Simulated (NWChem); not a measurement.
```
         SMILES          formula       geometry optimised at
-  ------------  ---------------  --------------------------
A  [Cl][Ge][Br]  GeBrCl, singlet               PBE0/def2-SVP
B      C=C(F)Cl          C2H2ClF  B3LYP/6-31G* (spherical d)
C       C=C(F)F           C2H2F2  B3LYP/6-31G* (spherical d)
D      C=C(F)Br          C2H2BrF  B3LYP/6-31G* (spherical d)
```

### Question
Rank by static isotropic polarisability, lowest first, as NWChem gives it at PBE/def2-SVPD.

### Answer
C (28.8 bohr³), B (42.2 bohr³), D (49.9 bohr³), A (72.2 bohr³)
